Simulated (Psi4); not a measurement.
# NaBr (SMILES [Na][Br]): CAM-B3LYP/cc-pVQZ-DK (sfX2C, sweep point 3)

Aim: the vertical electron affinity of NaBr at CAM-B3LYP/cc-pVQZ-DK (sfX2C, sweep point 3), from 2 runs. 

Program for the calculation: Psi4 1.11.

### 1 The system as given

The species is NaBr (2 atoms), meant as a singlet with charge 0. SMILES: `[Na][Br]`. The coordinates come from a PBE0-D4/def2-TZVP relaxation.

Bond lengths: Na1–Br2 2.507 Å.

### 2 The energy at CAM-B3LYP/cc-pVQZ-DK (sfX2C, sweep point 3)

Input file calc.py:

```python
import psi4

psi4.set_memory('1600 MB')
psi4.set_num_threads(1)
psi4.core.set_output_file('psi4.out', False)

m = psi4.geometry("""
0 1
Na     1.067110    -0.379380     0.537360
Br    -1.067110     0.379380    -0.537360
units angstrom
symmetry c1
""")

psi4.set_options(dict(basis='cc-pVQZ-DK', puream=True, scf_type='pk', dft_radial_points=99, dft_spherical_points=590, relativistic='x2c'))

result = psi4.energy("cam-b3lyp")
print(f'cam-b3lyp energy: {result:.10f} Eh')
```

Started as:

```sh
$ python calc.py
```

psi4.out:

```text
Relativistic analytic gradients are not implemented yet, re-routing to finite differences.

   => Loading Basis Set <=

    Name: CC-PVQZ-DK
    Role: ORBITAL
    Keyword: BASIS

         ---------------------------------------------------------
                                   SCF
                              RKS Reference
                        1 Threads,   1525 MiB Core
         ---------------------------------------------------------

  ==> Geometry <==

    Molecular point group: c1
    Full point group: C_inf_v

    Geometry (in Angstrom), charge = 0, multiplicity = 1:

       Center              X                  Y                   Z               Mass
    ------------   -----------------  -----------------  -----------------  -----------------
         NA           0.000000000000     0.000000000000     1.941528489163    22.989769282000
         BR          -0.000000000000    -0.000000000000    -0.565588345848    78.918337600000

  Running in c1 symmetry.

  Rotational constants: A = ************  B =      0.15064  C =      0.15064 [cm^-1]
  Rotational constants: A = ************  B =   4516.10724  C =   4516.10724 [MHz]
  Nuclear repulsion =   81.261959260460401

  Charge       = 0
  Multiplicity = 1
  Electrons    = 46
  Nalpha       = 23
  Nbeta        = 23

  ==> Algorithm <==

  SCF Algorithm Type is PK.
  DIIS enabled.
  MOM disabled.
  Fractional occupation disabled.
  Guess Type is SAD.
  Energy threshold   = 1.00e-06
  Density threshold  = 1.00e-06
  Integral threshold = 1.00e-12

  ==> Primary Basis <==

  Basis Set: CC-PVQZ-DK
    Blend: CC-PVQZ-DK
    Number of shells: 37
    Number of basis functions: 127
    Number of Cartesian functions: 158
    Spherical Harmonics?: true
    Max angular momentum: 4

  ==> DFT Potential <==

   => LibXC <=

    Version 7.1.2

   => Composite Functional: CAM-B3LYP <=

    CAM-B3LYP Hyb-GGA Exchange-Correlation Functional

    Deriv               =              1
    GGA                 =           TRUE
    Meta                =          FALSE

    Exchange Hybrid     =           TRUE
    MP2 Hybrid          =          FALSE

   => Exchange Functionals <=

    0.3500         Becke 88 [omega = 0.3300]
    0.4600   Short-range recipe for B88 functional - erf [omega = 0.3300]

   => Exact (HF) Exchange <=

    0.4600            HF,LR [omega = 0.3300]
    0.1900               HF

   => Correlation Functionals <=

    0.1900   Vosko, Wilk & Nusair (VWN5)
    0.8100   Lee, Yang & Parr

   => LibXC Density Thresholds  <==

    XC_HYB_GGA_XC_CAM_B3LYP:  1.00E-14

   => Molecular Quadrature <=

    Radial Scheme          =       TREUTLER
    Pruning Scheme         =           NONE
    Nuclear Scheme         =       TREUTLER

    Blocking Scheme        =         OCTREE
    BS radius alpha        =              1
    Pruning alpha          =              1
    Radial Points          =             99
    Spherical Points       =            590
    Total Points           =         113749
    Total Blocks           =           1028
    Max Points             =            255
    Max Functions          =            127
    Weights Tolerance      =       1.00E-15

   => Loading Basis Set <=

    Name: (CC-PVQZ-DK AUX)
    Role: DECON
    Keyword: BASIS_RELATIVISTIC

  ==> Integral Setup <==

  Using in-core PK algorithm.
   Calculation information:
      Number of atoms:                   2
      Number of AO shells:              37
      Number of primitives:            210
      Number of atomic orbitals:       158
      Number of basis functions:       127

      Integral cutoff                 1.00e-12
      Number of threads:                 1

  Performing in-core PK
  Using 99108768 doubles for integral storage.
  We computed 247216 shell quartets total.
  Whereas there are 247456 unique shell quartets.

  Computing range-separated integrals for PK
  We computed 247216 wK shell quartets total.
  Whereas there are 247456 wK unique shell quartets.

  ==> DiskJK: Disk-Based J/K Matrices <==

    J tasked:                  Yes
    K tasked:                  Yes
    wK tasked:                 Yes
    Omega:               3.300E-01
    Memory [MiB]:             1029
    Schwarz Cutoff:          1E-12

  Cached 25.0% of DFT collocation blocks in 0.085 [GiB].

 OEINTS: Using relativistic (X2C) overlap, kinetic, and potential integrals.
         ------------------------------------------------------------
         Spin-Free X2C Integrals at the One-Electron Level (SFX2C-1e)
         ------------------------------------------------------------

  ==> X2C Options <==

    Computational Basis: CC-PVQZ-DK
    X2C Basis: (CC-PVQZ-DK AUX)
    The X2C Hamiltonian will be computed in the X2C Basis

    Comparing only 127 out of 245 elements of H_Dirac

    The 1-norm of |H_X2C - H_Dirac| is: 494.086280503493

    WARNING: The X2C and Dirac Hamiltonians have substatially different eigenvalues!
             This is probably caused by the recontraction of the basis set.

  Minimum eigenvalue in the overlap matrix is 3.9737423456E-04.
  Reciprocal condition number of the overlap matrix is 7.8722246661E-05.
    Using symmetric orthogonalization.

  ==> Pre-Iterations <==

  SCF Guess: Superposition of Atomic Densities via on-the-fly atomic UHF (no occupation information).

   -------------------------
    Irrep   Nso     Nmo
   -------------------------
     A        127     127
   -------------------------
    Total     127     127
   -------------------------

  ==> Iterations <==

                        Total Energy        Delta E     RMS |[F,P]|

   @RKS iter SAD: -2766.15456445513018   -2.76615e+03   0.00000e+00
   @RKS iter   1: -2768.45338408360249   -2.29882e+00   1.47976e-02 ADIIS/DIIS
   @RKS iter   2: -2768.29009809357694    1.63286e-01   1.54241e-02 ADIIS/DIIS
   @RKS iter   3: -2769.01449422906853   -7.24396e-01   7.31034e-04 ADIIS/DIIS
   @RKS iter   4: -2769.01950960441354   -5.01538e-03   4.04774e-04 ADIIS/DIIS
   @RKS iter   5: -2769.02086098743484   -1.35138e-03   3.53521e-05 DIIS
   @RKS iter   6: -2769.02087395810668   -1.29707e-05   9.17749e-06 DIIS
   @RKS iter   7: -2769.02087530964354   -1.35154e-06   1.42127e-06 DIIS
   @RKS iter   8: -2769.02087538744991   -7.78064e-08   1.80157e-07 DIIS
  Energy and wave function converged.

  ==> Post-Iterations <==

   Electrons on quadrature grid:
      Ntotal   =   45.9999991004 ; deviation = -8.996e-07

    Orbital Energies [Eh]
    ---------------------

    Doubly Occupied:

       1A   -490.742430     2A    -64.305563     3A    -56.705179
       4A    -56.704706     5A    -56.704706     6A    -38.657793
       7A     -8.969495     8A     -6.551929     9A     -6.550211
      10A     -6.550211    11A     -2.544388    12A     -2.543829
      13A     -2.543829    14A     -2.542418    15A     -2.542415
      16A     -2.352325    17A     -1.274218    18A     -1.274218
      19A     -1.272798    20A     -0.766567    21A     -0.295693
      22A     -0.277576    23A     -0.277576

    Virtual:

      24A     -0.049882    25A      0.007396    26A      0.007396
      27A      0.016951    28A      0.031555    29A      0.051473
      30A      0.051473    31A      0.075542    32A      0.092344
      33A      0.092344    34A      0.115610    35A      0.115610
      36A      0.133628    37A      0.159055    38A      0.183393
      39A      0.183393    40A      0.202658    41A      0.249209
      42A      0.249209    43A      0.255372    44A      0.292762
      45A      0.292762    46A      0.308597    47A      0.308597
      48A      0.334007    49A      0.334007    50A      0.337819
      51A      0.337819    52A      0.355944    53A      0.385438
      54A      0.385438    55A      0.467953    56A      0.467953
      57A      0.470152    58A      0.498140    59A      0.590932
      60A      0.590932    61A      0.649026    62A      0.664640
      63A      0.664640    64A      0.676698    65A      0.676698
      66A      0.682746    67A      0.792433    68A      0.792433
      69A      0.806756    70A      0.806756    71A      0.820527
      72A      0.820527    73A      0.863638    74A      0.863638
      75A      0.873832    76A      0.907181    77A      0.921036
      78A      0.921036    79A      0.931210    80A      0.931210
      81A      0.935179    82A      0.935179    83A      1.011308
      84A      1.011308    85A      1.105968    86A      1.164867
      87A      1.164867    88A      1.182703    89A      1.182703
      90A      1.209901    91A      1.209901    92A      1.256333
      93A      1.376043    94A      1.376043    95A      1.384703
      96A      1.384703    97A      1.386568    98A      1.662467
      99A      1.662467   100A      1.936556   101A      2.115936
     102A      2.485653   103A      2.864189   104A      2.864191
     105A      2.868572   106A      2.868572   107A      2.871629
     108A      2.871629   109A      2.873991   110A      2.873992
     111A      2.893825   112A      2.920364   113A      2.920364
     114A      3.055285   115A      3.055285   116A      3.184520
     117A      3.226642   118A      3.226642   119A      3.466917
     120A      3.466918   121A      3.571591   122A      3.571591
     123A      3.639463   124A      3.639463   125A      3.679649
     126A      3.992400   127A     12.642387

    Final Occupation by Irrep:
              A
    DOCC [    23 ]
    NA   [    23 ]
    NB   [    23 ]

  @RKS Final Energy: -2769.02087538744991

   => Energetics <=

    Nuclear Repulsion Energy =             81.2619592604604009
    One-Electron Energy =               -4016.7300124888843129
    Two-Electron Energy =                1250.2958029157484816
    DFT Exchange-Correlation Energy =     -83.8486250747745885
    Empirical Dispersion Energy =           0.0000000000000000
    VV10 Nonlocal Energy =                  0.0000000000000000
    Total Energy =                      -2769.0208753874499052

Computation Completed

Properties will be evaluated at   0.000000,   0.000000,   0.000000 [a0]

Properties computed using the SCF density matrix

 Multipole Moments:

 ------------------------------------------------------------------------------------
     Multipole            Electronic (a.u.)      Nuclear  (a.u.)        Total (a.u.)
 ------------------------------------------------------------------------------------

 L = 1.  Multiply by 2.5417464519 to convert [e a0] to [Debye]
 Dipole X            :          0.0000000            0.0000000            0.0000000
 Dipole Y            :          0.0000000            0.0000000            0.0000000
 Dipole Z            :          0.5608459            2.9502806            3.5111265
 Magnitude           :                                                    3.5111265

 ------------------------------------------------------------------------------------

	total time  =        207 seconds =       3.45 minutes
```

Standard output:

```text
cam-b3lyp energy: -2769.0208753874 Eh
```

It took 3.5 min on 1 thread of Intel Xeon at 2.70GHz, shared host; peak memory 1.9 GiB.

(Continued in part 2 of 2.)
